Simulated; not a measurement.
**CrGa2: a trial structure relaxed**

Aim: relax CrGa2 from this start, rutile type (P4_2/mnm, No. 136), and see where it ends.

Method: DFT PBE, scalar-relativistic, plane waves, PAW.

## 1. The structure to begin with

The structure is tetragonal, space group P4_2/mnm (No. 136). Conventional cell: a = 5.368 Å, b = 5.368 Å, c = 3.458 Å, α = 90.00°, β = 90.00°, γ = 90.00°. Cr (site symmetry mmm) is surrounded by 6 Ga at 2.27 to 2.32 Å. Around Ga (site symmetry m2m) lie 3 Cr at 2.27 to 2.32 Å.

Structure file:

```
Cr Ga
1.0
     5.36841    0.00000    0.00000
     0.00000    5.36841    0.00000
     0.00000    0.00000    3.45780
Cr Ga
2 4
Direct
  0.00000 0.00000 0.00000
  0.50000 0.50000 0.50000
  0.30600 0.30600 0.00000
  0.19400 0.80600 0.50000
  0.69400 0.69400 0.00000
  0.80600 0.19400 0.50000
```

## 2. Probe: one point at the start

Contents of input.yaml:

```yaml
crystal:
  lattice:
    - [5.3684091871, 0.0, 0.0]
    - [0.0, 5.3684091871, 0.0]
    - [0.0, 0.0, 3.4577977328]
  atoms:
    - { symbol: Cr, position: [0.0, 0.0, 0.0], spin: 3.0 }
    - { symbol: Cr, position: [0.5, 0.5, 0.5], spin: 3.0 }
    - { symbol: Ga, position: [0.306, 0.306, 0.0] }
    - { symbol: Ga, position: [0.194, 0.806, 0.5] }
    - { symbol: Ga, position: [0.694, 0.694, 0.0] }
    - { symbol: Ga, position: [0.806, 0.194, 0.5] }
basis:
  ecutwfc: 420
kpoints:
  mp_grid: { grid: [4, 4, 6] }
hamiltonian:
  xc: pbe
scf:
  occupations: { method: gaussian, width: 0.1 }
  lower_state_search: "off"
output:
  forces: true
  stress: true
  eigenvalues: true
  populations: true
magnetization:
  spin_polarized: true
```

Run with:

```bash
dft run input.yaml --threads 1 --pin off --max-ram 2560MiB --backend cpu --events-out ev --progress --plain --runs-dir out
```

Log, cut to the lines that bear on the results:

```text
[...]
SCF converged after 13 iterations
Magnetization: 4.2549 μB (42.1275 up, 37.8725 down)
Absolute magnetization: 4.6377 μB (∫|ρ↑−ρ↓|, with the PAW one-centre terms)
Spin contamination: 0.1492 ħ² per cell (⟨S²⟩ above its minimum at these occupations)
Per-site moments (μB) at R_I (Å): [(1.750135780772464, 0.9368760961722341), (1.750135780772461, 0.9368760961722341), (0.006458333973116905, 0.9368760961722343), (0.006458333973116645, 0.9368760961722341), (0.006458333973117137, 0.9368760961722341), (0.006458333973116895, 0.9368760961722341)]
Free energy (F): -21881.562379 eV
[...]
E sigma→0 (E₀):  -21881.554751 eV
Entropy (-TS):   -0.015256 eV (-2.543 meV/atom)
Fermi energy:    11.368542 eV
[...]
--- Forces (eV/Å), atoms counted from 1 ---
  atom   1  Cr     0.00000000     0.00000000     0.00000000
  atom   2  Cr     0.00000000     0.00000000     0.00000000
  atom   3  Ga    -0.99559037    -0.99559037     0.00000000
  atom   4  Ga     0.99559037    -0.99559037     0.00000000
  atom   5  Ga     0.99559037     0.99559037     0.00000000
  atom   6  Ga    -0.99559037     0.99559037     0.00000000
[...]
--- Stress (GPa, compression-positive) ---
       22.337025       0.000000       0.000000
        0.000000      22.337025       0.000000
        0.000000       0.000000      29.185617
  P = ⅓ Tr σ = 24.6199 GPa (246.199 kbar)
--- Band table (eV; the first three rows and the last of 48) ---
[...]
--- Löwdin populations: 6 sites ---
  site symbol       q [e]    m [muB]
     0     Cr     13.8527     2.1670
     1     Cr     13.8527     2.1670
     2     Ga     13.0360    -0.0272
     3     Ga     13.0360    -0.0272
     4     Ga     13.0360    -0.0272
     5     Ga     13.0360    -0.0272
  spilling = 0.001881 (of n_electrons = 80.000000)
```

Wall time 10 s (1 thread of Intel Xeon 6975P-C (Granite Rapids), shared host); peak memory 0.51 GiB.

By site:

```tsv
atom	moment in the atom's sphere (μB)	Löwdin electrons
Cr1	1.75	13.85
Cr2	1.75	13.85
Ga3	0.01	13.04
Ga4	0.01	13.04
Ga5	0.01	13.04
Ga6	0.01	13.04
```

From the probe: pressure 24.6 GPa, largest force 1.41 eV/Å, gap on this mesh none (metal). Stress or forces are large, so a loose relaxation on a coarse mesh comes first.

## 3. Coarse relaxation

input.yaml: that of step 2 with these lines changed.

```diff
@@ -6,4 +6,4 @@
   atoms:
-    - { symbol: Cr, position: [0.0, 0.0, 0.0], spin: 3.0 }
-    - { symbol: Cr, position: [0.5, 0.5, 0.5], spin: 3.0 }
+    - { symbol: Cr, position: [0.0, 0.0, 0.0], spin: 1.93 }
+    - { symbol: Cr, position: [0.5, 0.5, 0.5], spin: 1.93 }
     - { symbol: Ga, position: [0.306, 0.306, 0.0] }
@@ -28 +28,6 @@
   spin_polarized: true
+relax:
+  adjacent_minimum: "off"
+  f_tol: 0.04
+  max_steps: 70
+  cell: { stress_tol: 0.4 }
```

Run with:

```bash
dft run input.yaml --threads 1 --pin off --max-ram 2560MiB --backend cpu --events-out ev --progress --plain --runs-dir out
```

Log:

```text
Warning: RAYON_NUM_THREADS=1 ignored (pool sized by the plan → 1); use --threads N
Engine: dft, x86_64-unknown-linux-gnu
Pseudopotentials: kind: paw
Pseudopotential: Cr, paw, valence charge 14, recommended cutoff 420 eV (normal), Cr.paw
Pseudopotential: Ga, paw, valence charge 13, recommended cutoff 420 eV (normal), Ga.paw
Functional definition: PBE
  parameter kappa = 0.804
  parameter beta = 0.06672455060314922
  exchange = pbe_x(kappa = kappa, mu = beta*pi^2/3)
  correlation = pbe_c(beta = beta)
Crystal: 6 atoms, lattice volume = 99.653 Å³
Basis set: ecut = 420 eV, 1955 PW (Γ), exchange–correlation on 72×72×48 points (8 copies of the dense FFT grid, shifted against one another)
Bands: 51, of which v1, the nominal top of the filled ones, is band 40 counted from 1 (39 counted from 0)
Symmetry: 16 space group operations
Space group: P42/mnm (ITA 136), of the structure as read, at distance tolerance 4.6e-5 Å
Magnetic group: BNS 136.495 (UNI 1155), of the structure as read, at distance tolerance 4.6e-5 Å
k-points: 24 of 96
Non-local potential: Cr, projectors of the file, l = 0: 3, l = 1: 2, l = 2: 3, l = 3: 1
Non-local potential: Ga, projectors of the file, l = 0: 2, l = 1: 2, l = 2: 3, l = 3: 1
PAW form: soft (Blöchl's): semilocal exchange-correlation on the pseudo side does not see the compensation charge
PAW one-centre angular grid: Cr, 590 points (default); XC on 64 Gauss nodes
PAW one-centre angular grid: Ga, 590 points (default); XC on 64 Gauss nodes
Initial density: superposition of atomic densities (chi_scale 0.1, normalization cell)
Starting moments: Σ|m| = 3.86 μB on 2 of 6 sites
Initial wavefunctions: pseudopotential atomic-orbital guess
Functional: x = pbe(κ = 0.804, μ = 0.2195149727645171), c = pbe(β = 0.06672455060314922)
SCF iter   1: F=—  HF=-21882.436478 eV  |F-HF|=—  |Δ(HF+E_count)|=         —  Δρ=6.63e-2 (↑6.63e-2 ↓3.10e-2)  dr2=7.64e0  dr2_m=5.12e-1  M=3.894 μB ∫|m|=3.948 μB  β_m=0.30  ethr=3.10e-3  ⟨swp⟩=5.8  Hψ=8027  notcnv=0  defer=10
preconditioner: auto → Kerker (q_TF=auto, 2.630 Å⁻¹)  [metal: Δε(μ)=0.005 eV  Ē_g=13.190 eV  σ=0.100 eV  W_gap=0.03  n_scr=38 (ndim 8)  ℏωp=29.8 eV  f_vac=0.000  D(μ)=6.43/eV (n_scr^D=66)]
spin=Collinear: Kerker preconditioning applied to the charge; magnetization (m = ρ↑ − ρ↓) channel mixes plain (no charge-response kernel on spin).
SCF iter   2: F=—  HF=-21881.616801 eV  |F-HF|=—  |Δ(HF+E_count)|=   8.20e-1  Δρ=1.91e-2 (↑1.74e-2 ↓1.91e-2)  dr2=1.18e0  dr2_m=8.43e-2  M=4.173 μB ∫|m|=4.372 μB  β_m=1.00  ethr=3.10e-3  ⟨swp⟩=2.6  Hψ=5070  notcnv=0  defer=200
SCF iter   3: F=—  HF=-21881.677814 eV  |F-HF|=—  |Δ(HF+E_count)|=   6.10e-2  Δρ=1.28e-2 (↑1.28e-2 ↓1.19e-2)  dr2=6.13e-1  dr2_m=7.52e-3  M=4.283 μB ∫|m|=4.578 μB  β_m=1.00  ethr=1.48e-3  ⟨swp⟩=2.1  Hψ=2806  notcnv=0  defer=198
SCF iter   4: F=—  HF=-21881.545974 eV  |F-HF|=—  |Δ(HF+E_count)|=   1.32e-1  Δρ=4.14e-3 (↑4.14e-3 ↓2.99e-3)  dr2=6.17e-2  dr2_m=2.03e-3  M=4.304 μB ∫|m|=4.659 μB  β_m=1.00  ethr=7.66e-4  ⟨swp⟩=2.9  Hψ=4511  notcnv=0  defer=199
SCF iter   5: F=—  HF=-21881.544203 eV  |F-HF|=—  |Δ(HF+E_count)|=   1.77e-3  Δρ=2.22e-3 (↑2.22e-3 ↓1.72e-3)  dr2=2.12e-2  dr2_m=2.57e-4  M=4.299 μB ∫|m|=4.676 μB  β_m=1.00  ethr=7.71e-5  ⟨swp⟩=2.0  Hψ=3784  notcnv=0  defer=197
SCF iter   6: F=—  HF=-21881.550927 eV  |F-HF|=—  |Δ(HF+E_count)|=   6.72e-3  Δρ=1.59e-3 (↑1.59e-3 ↓1.05e-3)  dr2=5.15e-3  dr2_m=2.76e-4  M=4.280 μB ∫|m|=4.663 μB  β_m=0.30  ethr=2.65e-5  ⟨swp⟩=2.0  Hψ=3067  notcnv=0  defer=197
Mixer restart at iter 6: flushing history
spin-set hold released at iteration 6 (site moments contracting): the magnetisation degrees of freedom join the quasi-Newton model from the next iteration; the mixer history was flushed
SCF iter   7: F=—  HF=-21881.555895 eV  |F-HF|=—  |Δ(HF+E_count)|=   4.97e-3  Δρ=1.07e-3 (↑1.07e-3 ↓8.15e-4)  dr2=2.93e-3  dr2_m=1.57e-4  M=4.279 μB ∫|m|=4.664 μB  β_m=0.59  ethr=6.43e-6  ⟨swp⟩=2.7  Hψ=3924  notcnv=0  defer=197
SCF iter   8: F=—  HF=-21881.562244 eV  |F-HF|=—  |Δ(HF+E_count)|=   6.35e-3  Δρ=1.37e-3 (↑1.37e-3 ↓5.70e-4)  dr2=3.25e-3  dr2_m=2.52e-4  M=4.268 μB ∫|m|=4.652 μB  β_m=0.55  ethr=3.66e-6  ⟨swp⟩=2.0  Hψ=4179  notcnv=0  defer=197
SCF iter   9: F=—  HF=-21881.562299 eV  |F-HF|=—  |Δ(HF+E_count)|=   5.54e-5  Δρ=4.36e-4 (↑3.71e-4 ↓4.36e-4)  dr2=6.57e-4  dr2_m=3.31e-5  M=4.266 μB ∫|m|=4.654 μB  β_m=0.55  ethr=3.66e-6  ⟨swp⟩=2.0  Hψ=2713  notcnv=0  defer=193
SCF iter  10: F=—  HF=-21881.562325 eV  |F-HF|=—  |Δ(HF+E_count)|=   2.57e-5  Δρ=2.38e-4 (↑2.38e-4 ↓2.17e-4)  dr2=1.50e-4  dr2_m=2.79e-5  M=4.262 μB ∫|m|=4.649 μB  β_m=0.77  ethr=8.21e-7  ⟨swp⟩=2.9  Hψ=3994  notcnv=0  defer=191
SCF iter  11: F=—  HF=-21881.562384 eV  |F-HF|=—  |Δ(HF+E_count)|=   5.93e-5  Δρ=7.17e-5 (↑3.93e-5 ↓7.17e-5)  dr2=1.92e-5  dr2_m=8.74e-7  M=4.257 μB ∫|m|=4.643 μB  β_m=0.85  ethr=1.87e-7  ⟨swp⟩=2.5  Hψ=4278  notcnv=0  defer=191
SCF iter  12: F=—  HF=-21881.562380 eV  |F-HF|=—  |Δ(HF+E_count)|=   4.42e-6  Δρ=4.78e-5 (↑4.78e-5 ↓1.95e-5)  dr2=3.71e-6  dr2_m=3.27e-7  M=4.255 μB ∫|m|=4.641 μB  β_m=0.92  ethr=2.40e-8  ⟨swp⟩=2.0  Hψ=2870  notcnv=0  defer=191
iter 13 did not close the SCF: its close was put off until two iterations running show no level that it waits for move by more than its bar (scf_convergence_deferred on its scf_iter line)
SCF iter  13: F=-21881.562379 eV  HF=-21881.562379 eV  |F-HF|=4.00e-8  |Δ(HF+E_count)|=   1.95e-7  Δρ=5.32e-6 (↑5.32e-6 ↓4.48e-6)  dr2=7.46e-8  dr2_m=6.16e-9  M=4.255 μB ∫|m|=4.641 μB  β_m=0.88  ethr=1.25e-10  ⟨swp⟩=8.5  Hψ=11082  notcnv=0
SCF iter  14: F=—  HF=-21881.562379 eV  |F-HF|=—  |Δ(HF+E_count)|=   2.26e-9  Δρ=6.88e-6 (↑6.88e-6 ↓2.76e-6)  dr2=1.13e-7  dr2_m=4.99e-9  M=4.255 μB ∫|m|=4.641 μB  β_m=0.94  ethr=9.32e-11  ⟨swp⟩=2.0  Hψ=4189  notcnv=0
SCF iter  15: F=-21881.562379 eV  HF=-21881.562379 eV  |F-HF|=6.44e-9  |Δ(HF+E_count)|=   9.27e-9  Δρ=2.28e-6 (↑2.28e-6 ↓5.31e-7)  dr2=6.62e-9  dr2_m=1.19e-9  M=4.255 μB ∫|m|=4.641 μB  ethr=9.32e-11  ⟨swp⟩=2.0  Hψ=6328  notcnv=0
SCF 1 converged in 15 iterations: F = -21881.562379 eV  dr2 = 6.62e-9
relax step   1: F+E_penalty+E_count = -21881.56237938 eV  Δ(F+E_penalty+E_count) = +0.000e0 eV  max|allowed force component| = 9.956e-1 eV/Å  Δτ_max = 0.0000 Å  P = +24.620 GPa  Ω = 99.653 Å³  (15 SCF iters, dr2 threshold 1.00e-7 eV, accepted)
[... from here on, the SCF cycles and remarks between the steps are left out ...]
relax step   2: F+E_penalty+E_count = -21883.04876619 eV  Δ(F+E_penalty+E_count) = -1.486e0 eV  max|allowed force component| = 4.797e-1 eV/Å  Δτ_max = 0.0362 Å  P = +10.620 GPa  Ω = 113.092 Å³  energy of the carried Pulay correction = -5.134e-3 eV  (18 SCF iters, dr2 threshold 6.00e-7 eV, accepted)
relax step   3: F+E_penalty+E_count = -21883.66965544 eV  Δ(F+E_penalty+E_count) = -6.209e-1 eV  max|allowed force component| = 2.233e-1 eV/Å  Δτ_max = 0.0544 Å  P = +2.849 GPa  Ω = 124.512 Å³  energy of the carried Pulay correction = -9.017e-3 eV  (10 SCF iters, dr2 threshold 6.00e-7 eV, accepted)
relax step   4: F+E_penalty+E_count = -21884.06236194 eV  Δ(F+E_penalty+E_count) = -3.927e-1 eV  max|allowed force component| = 6.690e-2 eV/Å  Δτ_max = 0.0811 Å  P = -2.857 GPa  Ω = 130.078 Å³  energy of the carried Pulay correction = -1.077e-2 eV  (9 SCF iters, dr2 threshold 6.00e-7 eV, accepted)
relax step   5: F+E_penalty+E_count = -21884.39573252 eV  Δ(F+E_penalty+E_count) = -3.334e-1 eV  max|allowed force component| = 2.300e-2 eV/Å  Δτ_max = 0.0449 Å  P = -3.491 GPa  Ω = 127.711 Å³  energy of the carried Pulay correction = -1.004e-2 eV  (9 SCF iters, dr2 threshold 6.00e-7 eV, accepted)
relax step   6: F+E_penalty+E_count = -21884.68815720 eV  Δ(F+E_penalty+E_count) = -2.924e-1 eV  max|allowed force component| = 3.290e-2 eV/Å  Δτ_max = 0.0280 Å  P = -2.206 GPa  Ω = 122.591 Å³  energy of the carried Pulay correction = -8.391e-3 eV  (9 SCF iters, dr2 threshold 6.00e-7 eV, accepted)
relax step   7: F+E_penalty+E_count = -21884.86723644 eV  Δ(F+E_penalty+E_count) = -1.791e-1 eV  max|allowed force component| = 2.850e-2 eV/Å  Δτ_max = 0.0242 Å  P = -0.266 GPa  Ω = 117.064 Å³  energy of the carried Pulay correction = -6.530e-3 eV  (10 SCF iters, dr2 threshold 6.00e-7 eV, accepted)
relax step   8: F+E_penalty+E_count = -21884.84984861 eV  Δ(F+E_penalty+E_count) = +1.739e-2 eV  max|allowed force component| = 2.203e-1 eV/Å  Δτ_max = 0.0462 Å  P = -1.945 GPa  Ω = 115.458 Å³  energy of the carried Pulay correction = -5.972e-3 eV  (9 SCF iters, dr2 threshold 6.00e-7 eV, rejected (line search))
relax step   9: F+E_penalty+E_count = -21884.91232394 eV  Δ(F+E_penalty+E_count) = -4.509e-2 eV  max|allowed force component| = 1.345e-2 eV/Å  Δτ_max = 0.0113 Å  P = -0.108 GPa  Ω = 115.184 Å³  energy of the carried Pulay correction = -5.876e-3 eV  (11 SCF iters, accepted)
relax step  10: F+E_penalty+E_count = -21884.91589704 eV  Δ(F+E_penalty+E_count) = -3.573e-3 eV  max|allowed force component| = 6.668e-3 eV/Å  Δτ_max = 0.0032 Å  P = +0.066 GPa  Ω = 114.527 Å³  energy of the carried Pulay correction = -5.645e-3 eV  (7 SCF iters, dr2 threshold 6.00e-7 eV, accepted)
relax step  11: F+E_penalty+E_count = -21885.20781200 eV  Δ(F+E_penalty+E_count) = -2.919e-1 eV  max|allowed force component| = 3.710e-4 eV/Å  Δτ_max = 0.0000 Å  P = +3.814 GPa  Ω = 114.527 Å³  stress off target by 5.55e0 GPa  SCF on the basis re-selected at this cell (its energy is not comparable with the rows above)  (10 SCF iters)
relax step  12: F+E_penalty+E_count = -21885.30800540 eV  Δ(F+E_penalty+E_count) = -1.002e-1 eV  max|allowed force component| = 1.687e-2 eV/Å  Δτ_max = 0.0085 Å  P = +1.812 GPa  Ω = 117.517 Å³  energy of the carried Pulay correction = -9.898e-4 eV  (9 SCF iters, dr2 threshold 6.00e-7 eV, accepted)
relax step  13: F+E_penalty+E_count = -21885.33489490 eV  Δ(F+E_penalty+E_count) = -2.689e-2 eV  max|allowed force component| = 8.819e-3 eV/Å  Δτ_max = 0.0009 Å  P = -0.132 GPa  Ω = 121.174 Å³  energy of the carried Pulay correction = -2.702e-3 eV  (9 SCF iters, dr2 threshold 6.00e-7 eV, accepted)
relax step  14: F+E_penalty+E_count = -21885.33576256 eV  Δ(F+E_penalty+E_count) = -8.677e-4 eV  max|allowed force component| = 1.678e-3 eV/Å  Δτ_max = 0.0024 Å  P = +0.018 GPa  Ω = 120.859 Å³  energy of the carried Pulay correction = -2.520e-3 eV  (7 SCF iters, dr2 threshold 4.63e-7 eV, accepted)
relax step  15: F+E_penalty+E_count = -21885.33793622 eV  Δ(F+E_penalty+E_count) = -2.174e-3 eV  max|allowed force component| = 1.679e-3 eV/Å  Δτ_max = 0.0000 Å  P = -0.006 GPa  Ω = 120.859 Å³  stress off target by 4.66e-2 GPa  SCF on the basis re-selected at this cell (its energy is not comparable with the rows above)  (9 SCF iters)
basis re-selected at this cell: Δ(F+E_penalty+E_count) = -2.174e-3 eV, ΔP = -0.023 GPa vs the last step (what re-selecting the basis moved, of the pressure what is left beyond the Pulay correction that the steps carried, after the strain that the cell walked since its last selection, with what the two solves' SCF thresholds leave and, on support functions, any second-order correction that the steps lacked; it is no measure of the basis error at this ecutwfc). This SCF's stress stands 4.66e-2 GPa from its target on what of the cell is left free (relax.cell.stress_tol is 4.00e-1 GPa) and its largest allowed force component is 1.68e-3 eV/Å (relax.f_tol is 4.00e-2 eV/Å): within both
SCF converged after 9 iterations
Magnetization: 5.3229 μB (42.6614 up, 37.3386 down)
Absolute magnetization: 6.1244 μB (∫|ρ↑−ρ↓|, with the PAW one-centre terms)
Spin contamination: 0.2759 ħ² per cell (⟨S²⟩ above its minimum at these occupations)
Per-site moments (μB) at R_I (Å): [(2.450037440511743, 1.0307114944231934), (2.450037440511743, 1.0307114944231945), (-0.025258113606463344, 1.030711494423194), (-0.0252581136064625, 1.0307114944231945), (-0.02525811360646309, 1.0307114944231934), (-0.025258113606462178, 1.0307114944231945)]
Free energy (F): -21885.337936 eV
Harris-Foulkes:  -21885.337936 eV  (|F-HF|=6.00e-10)
Internal energy: -21885.314792 eV  (E = F + TS)
E sigma→0 (E₀):  -21885.326364 eV
Entropy (-TS):   -0.023145 eV (-3.857 meV/atom)
Fermi energy:    8.848639 eV
--- Per-component energies (eV) ---
  E_band       = -731.165874
  E_kinetic    = 1144.093383
  E_local      = -11860.203440  (includes V_loc(G=0)·N_el)
  E_nonlocal   = 1852.960271
  E_hartree    = 5412.564835
  E_xc         = -553.939491
  E_vxc        = -584.830517  (∫ρ·V_xc dr)
  E_paw        = -10337.113570  (= ΣΔE_a)
  E_vpaw       = -2108.318987  (= ΣTr[D̂ρ^β])
  E_aug_tail   = 0.000227  (compensation charges beyond the density's cutoff)
  E_ewald      = -7543.677007
  E_smearing   = -0.023145  (= −TS)
  E_closure    = -0.000000  (closes the sum)
  Σ components = -21885.337936   (vs F -21885.337936, Δ=0.00e0)
--- Forces (eV/Å), atoms counted from 1 ---
  atom   1  Cr     0.00000000    -0.00000000     0.00000000
  atom   2  Cr     0.00000000     0.00000000     0.00000000
  atom   3  Ga    -0.00167918    -0.00167918     0.00000000
  atom   4  Ga     0.00167918    -0.00167918     0.00000000
  atom   5  Ga     0.00167918     0.00167918     0.00000000
  atom   6  Ga    -0.00167918     0.00167918     0.00000000
  max |Σ_I F_I| component: 1.08e-18 eV/Å
--- Stress (GPa, compression-positive) ---
       -0.032179       0.000000       0.000000
        0.000000      -0.032179       0.000000
        0.000000       0.000000       0.046586
  P = ⅓ Tr σ = -0.0059 GPa (-0.059 kbar)
--- Band table (eV; the first three rows and the last of 48) ---
  k-point 0 ↑: bands = ["-63.3057", "-63.3057", "-34.7862", "-34.7862", "-34.6252", "-34.6251", "-34.5319", "-34.5319", "-5.8464", "-5.8310", "-5.8310", "-5.8283", "-5.6544", "-5.6510", "-5.6038", "-5.6007", "-5.6007", "-5.5887", "-5.5887", "-5.5637", "-5.5541", "-5.5541", "-5.5396", "-5.5280", "-5.5025", "-5.4967", "-5.4967", "-5.4765", "-0.4194", "1.9789", "1.9789", "2.8857", "4.0554", "5.3355", "6.4210", "7.0513", "7.1001", "7.1001", "7.1644", "7.7009", "8.6974", "8.6974", "8.8147", "8.8147", "9.4231", "10.0774", "12.0610", "12.9722", "12.9722", "15.1179", "16.6810"]
[... 3 lines left out ...]
--- Relaxed structure (13 steps of the walk, 12 accepted, 2 SCFs on fresh bases) ---
  F+E_penalty+E_count = -21885.33793622 eV   max|allowed force component| = 1.679e-3 eV/Å   (the final SCF, on the basis selected at the relaxed cell)
  cell:  # Å, volume = 120.8587 Å³
    - [6.608317812656613, 9.477884768066882e-34, 0.0]
    - [-8.362839501235483e-34, 6.608317812656613, 0.0]
    - [0.0, 0.0, 2.7675531540743608]
  atoms:
    - { symbol: Cr, position: [-3.2313547934186007e-19, -7.43884801401575e-19, 0.0] }
    - { symbol: Cr, position: [0.5, 0.5, 0.5] }
    - { symbol: Ga, position: [0.26736665785974145, 0.26736665785974145, 0.0] }
    - { symbol: Ga, position: [0.23263334214025855, 0.7673666578597418, 0.5] }
    - { symbol: Ga, position: [0.7326333421402587, 0.7326333421402587, 0.0] }
    - { symbol: Ga, position: [0.7673666578597418, 0.23263334214025855, 0.5] }
--- Löwdin populations: 6 sites ---
  site symbol       q [e]    m [muB]
     0     Cr     13.5680     2.8747
     1     Cr     13.5680     2.8747
     2     Ga     13.1707    -0.1170
     3     Ga     13.1707    -0.1170
     4     Ga     13.1707    -0.1170
     5     Ga     13.1707    -0.1170
  spilling = 0.002263 (of n_electrons = 80.000000)
```

It took 2.9 min on 1 thread of Intel Xeon 6975P-C (Granite Rapids), shared host; peak memory 0.59 GiB.

Relaxation path:

```
step  E - E(step 1) (eV/cell)  largest force component (eV/Å)  pressure (GPa)  volume (Å³)
   1                   0.0000                          0.9956           24.62        99.65
   2                  -1.4864                          0.4797           10.62       113.09
   3                  -2.1073                          0.2233            2.85       124.51
   4                  -2.5000                          0.0669           -2.86       130.08
   5                  -2.8334                          0.0230           -3.49       127.71
   6                  -3.1258                          0.0329           -2.21       122.59
   7                  -3.3049                          0.0285           -0.27       117.06
   8                  -3.2875                          0.2203           -1.95       115.46
   9                  -3.3499                          0.0134           -0.11       115.18
  10                  -3.3535                          0.0067            0.07       114.53
  11                  -3.6454                          0.0004            3.81       114.53
  12                  -3.7456                          0.0169            1.81       117.52
  13                  -3.7725                          0.0088           -0.13       121.17
  14                  -3.7734                          0.0017            0.02       120.86
  15                  -3.7756                          0.0017           -0.01       120.86
```

Step 1 is the start. Steps 11, 15 each repeat the geometry before them on a plane-wave basis chosen anew, so the energy can jump there without any move. Step 8 was tried and not accepted.

|  | before | after | change |
| --- | --- | --- | --- |
| a (Å) | 5.368 | 6.608 | +23.1 % |
| b (Å) | 5.368 | 6.608 | +23.1 % |
| c (Å) | 3.458 | 2.768 | -20.0 % |
| volume (Å³/atom) | 16.61 | 20.14 | +21.3 % |
| shortest distance (Å) | 2.271 | 2.499 | +10.0 % |
| space group (0.01 Å) | P4_2/mnm | P4_2/mnm | same |

The run keeps the 16 symmetry operations of the start, so it could not have lowered the symmetry.

Site by site:

```tsv
atom	moment in the atom's sphere (μB)	Löwdin electrons
Cr1	2.45	13.57
Cr2	2.45	13.57
Ga3	-0.03	13.17
Ga4	-0.03	13.17
Ga5	-0.03	13.17
Ga6	-0.03	13.17
```

The Löwdin counts miss 0.18 of the 80 electrons, which the atomic orbitals do not span, so they are no charges.

[end of part 1 of 2]
